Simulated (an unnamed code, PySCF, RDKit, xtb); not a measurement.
# Which structure has the formula GaAlSiAsH?, part 2 of 2

Given the formula GaAlSiAsH and nothing else, which arrangement of the atoms is the most stable in the gas at 298.15 K, and what are its properties?

xtb, the unnamed code and PySCF; isolated molecules.

## (11) c349a at CCSD(T)/def2-SVP

Input file input.yaml:

```yaml
crystal:
  periodic: [false, false, false]
  atoms:
    - {symbol: Al, position_ang: [-1.451192, 0.614060, 3.556819]}
    - {symbol: As, position_ang: [0.430529, -0.445063, 4.656847]}
    - {symbol: Ga, position_ang: [-1.019226, 1.840228, 1.111207]}
    - {symbol: Si, position_ang: [0.898105, 0.511713, 2.688683]}
    - {symbol: H, position_ang: [2.337317, 0.391429, 2.262898]}
basis:
  gaussian:
    orbitals: def2-SVP
correlation:
  method: ccsd_t
  frozen_orbitals: {Ga: 9, As: 9, Si: 5, Al: 5, H: 0}
```

Run with:

```bash
$ dft run input.yaml --threads 1 --pin off --max-ram 2610MiB --events-out events.jsonl --progress --plain --runs-dir runs
```

The program printed (excerpt; [...] marks lines left out):

```text
Warning: RAYON_NUM_THREADS=1 ignored (pool sized by the plan → 1); use --threads N
Functional definition: HF
  name "HF"
[...]
1012 factors; integrals over basis functions are off by at most 1.1e-3 eV
[...]
mean field -127571.45747131 eV, -4688.1645910311 hartree, gradient 2.3e-6 eV, S^2 0.000000; 0 other end points of the search recorded, 0 dependent functions left out; unrestricted orbitals would lower it
28 core orbitals not correlated: weight in the atoms' cores, before any rotation towards them, 1.000 or more for the frozen orbitals, at most 0.000 for the correlated occupied ones
reference -127571.45747131 eV, -4688.1645910311 hartree; 18, 18 occupied and 59, 59 virtual orbitals, 1012 factors
second order -15.64193538 eV of doubles, -0.00000000 eV of singles
cycle   1  -15.19436109 eV  change    4.5e-1 eV  update   1.4e-1
[...]
cycle  11  -15.94002156 eV  change   -2.6e-5 eV  update   3.0e-5
perturbative correction -0.81708185 eV, -0.0300272043 hartree
Total energy: -127588.21457473 eV, -4688.7804032233 hartree
```

It took 9.6 s on 1 thread of Intel Xeon 6975P-C (Granite Rapids), shared host.

For c318a, c349a, c388a the log finds that unrestricted Hartree-Fock orbitals lie lower, a sign to watch the closed-shell reference there.

## (12) Putting it together

Energies in kcal/mol from c318a; G adds the thermal terms to the CCSD(T)/def2-SVP + MP2/def2-TZVPP - MP2/def2-SVP energy.

```csv
label,SMILES,spin,PBE0-D3(BJ)/def2-SVP,HF/def2-SVP,MP2/def2-SVP,CCSD(T)/def2-SVP + MP2/def2-TZVPP - MP2/def2-SVP,G,share at equilibrium,T1
c318a,[AlH]1[Si]2[Ga][As]12 ‡,singlet,0.0,0.0,0.0,0.0,0.0,100.0 %,0.016
c388a,[Ga][Si]1=[As][AlH]1,singlet,11.4,12.1,14.8,12.1,11.1,< 0.1 %,0.016
c349a,[Ga]1[Al]2[As][SiH]12 ‡,singlet,11.3,12.0,16.3,12.3,12.0,< 0.1 %,0.016
```

‡ marks the bonded skeleton alone, with all bonds drawn single: no Lewis structure was assigned that passes a check against the bond lengths.

Lowest found: c318a, `[AlH]1[Si]2[Ga][As]12` ‡, a singlet of point group Cs. Bond lengths: Al1–As2 2.368 Å, As2–Ga3 2.602 Å, Al1–Si4 2.363 Å, As2–Si4 2.406 Å, Al1–H5 1.585 Å. Angles: Al1–As2–Ga3 121.4°, Al1–As2–Si4 59.3°, Ga3–As2–Si4 62.1°, As2–Al1–Si4 61.1°, Al1–Si4–As2 59.5°, As2–Al1–H5 140.2°, Si4–Al1–H5 158.7°.

```xyz
5

Al   -0.6408    0.7762    3.8972
As    1.4524    1.1149    2.8439
Ga    2.0054    0.0273    0.5462
Si   -0.2338   -0.2551    1.8100
H    -1.4222    1.1875    5.2129
```

‡ marks the bonded skeleton alone, with all bonds drawn single: no Lewis structure was assigned that passes a check against the bond lengths.

## (13) Density, orbitals and dipole (PBE0/def2-TZVPD)

Input file input.yaml:

```yaml
crystal:
  periodic: [false, false, false]
  atoms:
    - {symbol: Al, position_ang: [-0.640839, 0.776182, 3.897196]}
    - {symbol: As, position_ang: [1.452355, 1.114870, 2.843854]}
    - {symbol: Ga, position_ang: [2.005426, 0.027284, 0.546229]}
    - {symbol: Si, position_ang: [-0.233779, -0.255116, 1.810035]}
    - {symbol: H, position_ang: [-1.422197, 1.187507, 5.212923]}
basis:
  gaussian: {orbitals: def2-TZVPD}
hamiltonian: {xc: {name: PBE0}}
output: {forces: true, orbitals: {seedname: orbitals}}
```

Run with:

```bash
$ dft run input.yaml --threads 1 --pin off --max-ram 2610MiB --events-out events.jsonl --progress --plain --runs-dir runs
```

The program printed (excerpt; [...] marks lines left out):

```text
Warning: RAYON_NUM_THREADS=1 ignored (pool sized by the plan → 1); use --threads N
[... 2 set-up lines as earlier in the session ...]
[...]
1502 factors; their error is unknown
[...]
mean field -127690.37382855 eV, -4692.5346865553 hartree, gradient 3.1e-5 eV, S^2 0.000000; 0 other end points of the search recorded, 0 dependent functions left out
[...]
reference -127690.37386245 eV, -4692.5346878010 hartree; 46, 46 occupied and 157, 157 virtual orbitals, 1502 factors
Total energy: -127690.37386245 eV, -4692.5346878010 hartree
Atom 0 at    -0.640839     0.776182     3.897196 Å, force     0.013528     0.003951    -0.003869 eV/Å
Atom 1 at     1.452355     1.114870     2.843854 Å, force    -0.067771    -0.065502    -0.059424 eV/Å
Atom 2 at     2.005426     0.027284     0.546229 Å, force    -0.031134     0.015371     0.050653 eV/Å
Atom 3 at    -0.233779    -0.255116     1.810035 Å, force     0.069822     0.056606     0.042640 eV/Å
Atom 4 at    -1.422197     1.187507     5.212923 Å, force     0.015556    -0.010426    -0.030000 eV/Å
Dipole moment:    -0.144925    -0.026456     0.067788 e Å
```

Run time: 11 s. Hardware: 1 thread of Intel Xeon 6975P-C (Granite Rapids), shared host; peak memory 0.74 GiB.

## (14) Frequencies after a tight-binding relaxation (GFN2-xTB)

Input file start.xyz:

```xyz
5
c318a
Al    -0.640839     0.776182     3.897196
As     1.452355     1.114870     2.843854
Ga     2.005426     0.027284     0.546229
Si    -0.233779    -0.255116     1.810035
H     -1.422197     1.187507     5.212923
```

Run with:

```bash
$ xtb start.xyz --gfn 2 --ohess tight
```

The program printed (excerpt; [...] marks lines left out):

```text
* xtb version 6.7.1
[...]
          :  # basis functions                  41          :
[...]
          :  # electrons                        16          :
[...]
          :  Hamiltonian                  GFN2-xTB          :
[...]
          :  net charge                          0          :
          :  unpaired electrons                  0          :
[...]
   *** convergence criteria satisfied after 18 iterations ***
[...]
   *** GEOMETRY OPTIMIZATION CONVERGED AFTER 7 ITERATIONS ***
[...]
   *** convergence criteria satisfied after 3 iterations ***
[...]
         ::                     SUMMARY                     ::
         :::::::::::::::::::::::::::::::::::::::::::::::::::::
         :: total energy              -6.787657956317 Eh    ::
         :: gradient norm              0.000356872134 Eh/a0 ::
         :: HOMO-LUMO gap              1.183735401003 eV    ::
         ::.................................................::
         :: SCC energy                -6.807786861469 Eh    ::
         :: -> isotropic ES            0.021860081802 Eh    ::
         :: -> anisotropic ES          0.000461246604 Eh    ::
         :: -> anisotropic XC         -0.011156372054 Eh    ::
         :: -> dispersion             -0.004668843385 Eh    ::
         :: repulsion energy           0.020128905152 Eh    ::
         :: add. restraining           0.000000000000 Eh    ::
         :: total charge               0.000000000000 e     ::
         :::::::::::::::::::::::::::::::::::::::::::::::::::::
[...]
         8        2.0000           -0.2734149              -7.4400 (HOMO)
         9                         -0.2299134              -6.2563 (LUMO)
[...]
     #   Z          covCN         q      C6AA      α(0)
     1  13 Al       2.647     0.159    98.689    20.283
     2  33 As       2.617    -0.245   223.147    27.437
     3  31 Ga       1.626     0.064   221.169    33.613
     4  14 Si       2.522     0.191   189.871    30.203
     5   1 H        0.859    -0.169     8.821     4.653
[...]
          | TOTAL ENERGY               -6.787657956318 Eh   |
          | TOTAL ENTHALPY             -6.771716952936 Eh   |
          | TOTAL FREE ENERGY          -6.812621488074 Eh   |
          | GRADIENT NORM               0.000357007407 Eh/α |
[...]
```

## (15) Electronic excitations (TD-PBE0/def2-SVPD)

An in-house driver calls PySCF's response routines at TD-PBE0/def2-SVPD; it has no typed input.

The program printed:

```text
coarse grid: 29984 points
cycle   1  E = -4691.7885326459  dE = -9.588e-01  |g| = 4.357e-01  |ddm| = 3.033e+00
cycle   2  E = -4691.6843004494  dE =  1.042e-01  |g| = 6.675e-01  |ddm| = 1.509e+00
cycle   3  E = -4691.8177933013  dE = -1.335e-01  |g| = 2.077e-01  |ddm| = 1.180e+00
cycle   4  E = -4691.8323575165  dE = -1.456e-02  |g| = 3.632e-02  |ddm| = 3.618e-01
cycle   5  E = -4691.8327322905  dE = -3.748e-04  |g| = 1.604e-02  |ddm| = 7.995e-02
cycle   6  E = -4691.8328227992  dE = -9.051e-05  |g| = 6.722e-03  |ddm| = 3.316e-02
cycle   7  E = -4691.8328467137  dE = -2.391e-05  |g| = 8.184e-04  |ddm| = 1.351e-02
cycle   8  E = -4691.8328470352  dE = -3.215e-07  |g| = 2.608e-04  |ddm| = 2.140e-03
final grid: 55552 points
cycle   9  E = -4691.8328495001  dE = -7.685e-09  |g| = 3.047e-04  |ddm| = 1.290e-03
cycle  10  E = -4691.8328494852  dE =  1.484e-08  |g| = 3.772e-04  |ddm| = 1.329e-03
cycle  11  E = -4691.8328495305  dE = -4.523e-08  |g| = 3.096e-05  |ddm| = 7.079e-04
cycle  12  E = -4691.8328495308  dE = -2.983e-10  |g| = 1.419e-05  |ddm| = 6.570e-05
converged SCF energy = -4691.8328495308

Static polarisability (au): isotropic 145.520, principal 90.315 135.016 211.229

Singlet excitations
state   eV       nm        f      main configurations
  1   2.2376    554.1   0.00003   H->L 0.99
  2   2.7366    453.1   0.00018   H->L+1 0.77, H-1->L 0.17
  3   2.8415    436.3   0.00041   H-1->L 0.81, H->L+1 0.18
  4   3.2635    379.9   0.00045   H-2->L 0.93
  5   3.4066    364.0   0.00512   H-1->L+1 0.88, H-2->L+1 0.10
  6   3.6801    336.9   0.00423   H-3->L+1 0.48, H->L+2 0.44
  7   3.7394    331.6   0.00563   H-2->L+1 0.88, H-1->L+1 0.10
  8   3.8108    325.3   0.02320   H-3->L 0.76

Triplet excitations (Tamm-Dancoff, eV): 1.7668 2.2250 2.3546
```

The roots found:

```csv
excited state,energy (eV),strength
1,2.238,0.0000
2,2.737,0.0002
3,2.841,0.0004
4,3.264,0.0004
5,3.407,0.0051
6,3.680,0.0042
7,3.739,0.0056
8,3.811,0.0232
```

## (16) NMR shieldings (GIAO PBE0/pcSseg-1)

An in-house driver calls PySCF's response routines at GIAO PBE0/pcSseg-1; it has no typed input.

The program printed:

```text
coarse grid: 29984 points
cycle   1  E = -4691.9798999696  dE = -1.089e+00  |g| = 1.074e+00  |ddm| = 2.893e+00
cycle   2  E = -4691.8938052590  dE =  8.609e-02  |g| = 1.068e+00  |ddm| = 1.482e+00
cycle   3  E = -4692.0158579128  dE = -1.221e-01  |g| = 3.703e-01  |ddm| = 1.370e+00
cycle   4  E = -4692.0546836343  dE = -3.883e-02  |g| = 1.239e-01  |ddm| = 6.555e-01
cycle   5  E = -4692.0587774720  dE = -4.094e-03  |g| = 3.934e-02  |ddm| = 2.106e-01
cycle   6  E = -4692.0593850803  dE = -6.076e-04  |g| = 1.012e-02  |ddm| = 7.712e-02
cycle   7  E = -4692.0594324616  dE = -4.738e-05  |g| = 3.537e-03  |ddm| = 2.788e-02
cycle   8  E = -4692.0594382143  dE = -5.753e-06  |g| = 3.827e-04  |ddm| = 6.180e-03
final grid: 55552 points
cycle   9  E = -4692.0594415833  dE =  7.675e-08  |g| = 5.915e-04  |ddm| = 1.771e-03
cycle  10  E = -4692.0594409714  dE =  6.119e-07  |g| = 1.303e-03  |ddm| = 3.023e-03
cycle  11  E = -4692.0594417310  dE = -7.596e-07  |g| = 2.095e-04  |ddm| = 2.121e-03
cycle  12  E = -4692.0594417388  dE = -7.865e-09  |g| = 1.432e-05  |ddm| = 2.352e-04
cycle  13  E = -4692.0594417389  dE = -4.547e-11  |g| = 8.727e-06  |ddm| = 3.976e-05
converged SCF energy = -4692.0594417389

GIAO shielding tensors (ppm)
atom      isotropic    diamagn.    paramagn.     s11        s22        s33       span
  0 Al     183.365     796.661    -613.296    138.422    180.809    230.863     92.441
  1 As    -371.877    2884.477   -3256.354  -2279.536  -1545.589   2709.493   4989.028
  2 Ga    1611.063    2637.219   -1026.156   1333.782   1516.794   1982.613    648.831
  3 Si    -242.571     879.560   -1122.131   -891.174   -643.346    806.807   1697.981
  4 H       22.665      27.951      -5.286     19.775     22.238     25.982      6.207
```

Isotropic shieldings (absolute, not shifts):

```csv
atoms,shielding (ppm)
Al1,183.4
As2,-371.9
Ga3,1611.1
Si4,-242.6
H5,22.67
```

## (17) The cation at the same geometry (PBE0/def2-TZVPD)

Input file input.yaml:

```yaml
crystal:
  periodic: [false, false, false]
  atoms:
    - symbol: Al
      position_ang: [-0.640839, 0.776182, 3.897196]
    - symbol: As
      position_ang: [1.452355, 1.114870, 2.843854]
    - symbol: Ga
      position_ang: [2.005426, 0.027284, 0.546229]
    - symbol: Si
      position_ang: [-0.233779, -0.255116, 1.810035]
    - symbol: H
      position_ang: [-1.422197, 1.187507, 5.212923]
basis:
  gaussian: {orbitals: def2-TZVPD}
hamiltonian: {xc: {name: PBE0}}
total_charge: 1
magnetization: {spin_polarized: true, initial_magnetization: 1}
```

Run with:

```bash
$ dft run input.yaml --threads 1 --pin off --max-ram 2610MiB --events-out events.jsonl --progress --plain --runs-dir runs
```

The program printed:

```text
Warning: RAYON_NUM_THREADS=1 ignored (pool sized by the plan → 1); use --threads N
[... 2 set-up lines as earlier in the session ...]
  parameter a = 0.25
  parameter kappa = 0.804
  parameter beta = 0.06672455060314922
  exchange = (1 - a)*pbe_x(kappa = kappa, mu = beta*pi^2/3) + a*exact_x
  correlation = pbe_c(beta = beta)
1502 factors; their error is unknown
mean field evaluation 1: about -127676.3801 eV, gradient 2.8e1 eV
mean field evaluation 2: about -127648.4746 eV, gradient 6.7e1 eV
mean field evaluation 4: about -127681.6449 eV, gradient 8.0e0 eV
mean field evaluation 8: about -127682.2362 eV, gradient 4.9e-1 eV
mean field evaluation 16: about -127682.6700 eV, gradient 1.0e-2 eV
mean field evaluation 32: about -127682.6700 eV, gradient 4.4e-5 eV
mean field -127682.66997179 eV, -4692.2515750412 hartree, gradient 3.7e-6 eV, S^2 0.763416; 6 other end points of the search recorded, 0 dependent functions left out
reference -127682.67000398 eV, -4692.2515762241 hartree; 46, 45 occupied and 157, 158 virtual orbitals, 1502 factors
Total energy: -127682.67000398 eV, -4692.2515762241 hartree
```

Wall time 38 s (1 thread of Intel Xeon 6975P-C (Granite Rapids), shared host); peak memory 0.68 GiB.

Difference from the parent: 7.70 eV.

## (18) The anion at the same geometry (PBE0/def2-TZVPD)

input.yaml: that of step 17 with these lines changed.

```diff
@@ -14,5 +14,11 @@
 basis:
-  gaussian: {orbitals: def2-TZVPD}
-hamiltonian: {xc: {name: PBE0}}
-total_charge: 1
-magnetization: {spin_polarized: true, initial_magnetization: 1}
+  gaussian:
+    orbitals: def2-TZVPD
+total_charge: -1
+magnetization:
+  spin_polarized: true
+  initial_magnetization: 1
+hamiltonian:
+  xc: {name: PBE0}
+scf:
+  lower_state_search: off
```

Run with:

```bash
$ dft run input.yaml --threads 1 --pin off --max-ram 2610MiB --events-out events.jsonl --progress --plain --runs-dir runs
```

The program printed (excerpt; [...] marks lines left out):

```text
Warning: RAYON_NUM_THREADS=1 ignored (pool sized by the plan → 1); use --threads N
[... 2 set-up lines as earlier in the session ...]
[...]
1502 factors; their error is unknown
[...]
mean field -127691.43286189 eV, -4692.5736053125 hartree, gradient 3.0e-6 eV, S^2 0.763493; 0 other end points of the search recorded, 0 dependent functions left out
reference -127691.43289699 eV, -4692.5736066025 hartree; 47, 46 occupied and 156, 157 virtual orbitals, 1502 factors
Total energy: -127691.43289699 eV, -4692.5736066025 hartree
Checks for a lower state left out: stability, starts, cluster_reference, orbital_swaps, neighbouring_geometries, increment
```

Wall time 15 s (1 thread of Intel Xeon 6975P-C (Granite Rapids), shared host); peak memory 0.63 GiB.

Parent less the species with the added electron: 1.06 eV.

## (19) The triplet at the same geometry (PBE0/def2-TZVPD)

input.yaml: that of step 18 with these lines changed.

```diff
@@ -16,9 +16,6 @@
     orbitals: def2-TZVPD
-total_charge: -1
 magnetization:
   spin_polarized: true
-  initial_magnetization: 1
+  initial_magnetization: 2
 hamiltonian:
   xc: {name: PBE0}
-scf:
-  lower_state_search: off
```

Run with:

```bash
$ dft run input.yaml --threads 1 --pin off --max-ram 2610MiB --events-out events.jsonl --progress --plain --runs-dir runs
```

The program printed (excerpt; [...] marks lines left out):

```text
Warning: RAYON_NUM_THREADS=1 ignored (pool sized by the plan → 1); use --threads N
[... 7 set-up lines as earlier in the session ...]
1502 factors; their error is unknown
mean field evaluation 1: about -127685.6798 eV, gradient 2.0e1 eV
mean field evaluation 2: about -127677.1358 eV, gradient 3.9e1 eV
mean field evaluation 4: about -127688.0344 eV, gradient 4.2e0 eV
mean field evaluation 8: about -127688.1859 eV, gradient 1.6e-1 eV
mean field evaluation 16: about -127688.6111 eV, gradient 1.9e-2 eV
mean field evaluation 32: about -127688.6112 eV, gradient 6.1e-5 eV
mean field -127688.61122195 eV, -4692.4699119575 hartree, gradient 1.1e-5 eV, S^2 2.019153; 7 other end points of the search recorded, 0 dependent functions left out
reference -127688.61125675 eV, -4692.4699132362 hartree; 47, 45 occupied and 156, 158 virtual orbitals, 1502 factors
Total energy: -127688.61125675 eV, -4692.4699132362 hartree
```

Wall time 92 s (1 thread of Intel Xeon 6975P-C (Granite Rapids), shared host); peak memory 0.8 GiB.

It lies 1.76 eV above the singlet.

## (20) What came out

The summary covers parts 1 to 2.

```
                                                       quantity                                                                     value
                                         lowest structure found                                      [AlH]1[Si]2[Ga][As]12 ‡, singlet, Cs
                                                  next finalist                  [Ga][Si]1=[As][AlH]1, singlet, 11.1 kcal/mol higher in G
                      share at equilibrium, among the finalists                                                                   100.0 %
                                                         funnel  45 starts, 32 minima at GFN2-xTB, 19 screening runs, 4 relaxed, 3 ranked
harmonic wavenumbers, lowest and highest (PBE0-D3(BJ)/def2-SVP)                                                          73 and 1941 cm⁻¹
                            rotational constants, same geometry                                             0.1289, 0.03789, 0.02928 cm⁻¹
                                dipole moment (PBE0/def2-TZVPD)                                                                    0.78 D
                                  HOMO energy (PBE0/def2-TZVPD)                                                                  -6.04 eV
                                  LUMO energy (PBE0/def2-TZVPD)                                                                  -2.55 eV
                                HOMO–LUMO gap (PBE0/def2-TZVPD)                                                                   3.50 eV
                          lowest excitation (TD-PBE0/def2-SVPD)                                                       2.24 eV (f = 0.000)
                   strongest of the states computed, same level                                                       3.81 eV (f = 0.023)
            lowest triplet excitation, same level, Tamm-Dancoff                                                                   1.77 eV
                                     vertical ionisation energy                                                                   7.70 eV
                                     vertical electron affinity                                                                   1.06 eV
                                  vertical triplet less singlet                                                                  +1.76 eV
```

In words: The search ends on `[AlH]1[Si]2[Ga][As]12` ‡. Among the finalists first place is clear (11.1 kcal/mol); structures outside the list aren't covered. PBE0-D3(BJ)/def2-SVP, HF/def2-SVP and MP2/def2-SVP already put its bonding pattern lowest among the structures in one piece. 10 minima inside the window were never screened. The search is not exhaustive (a finite list of starts, one conformer a finalist), so a lower isomer can't be ruled out.

‡ marks the bonded skeleton alone, with all bonds drawn single: no Lewis structure was assigned that passes a check against the bond lengths.
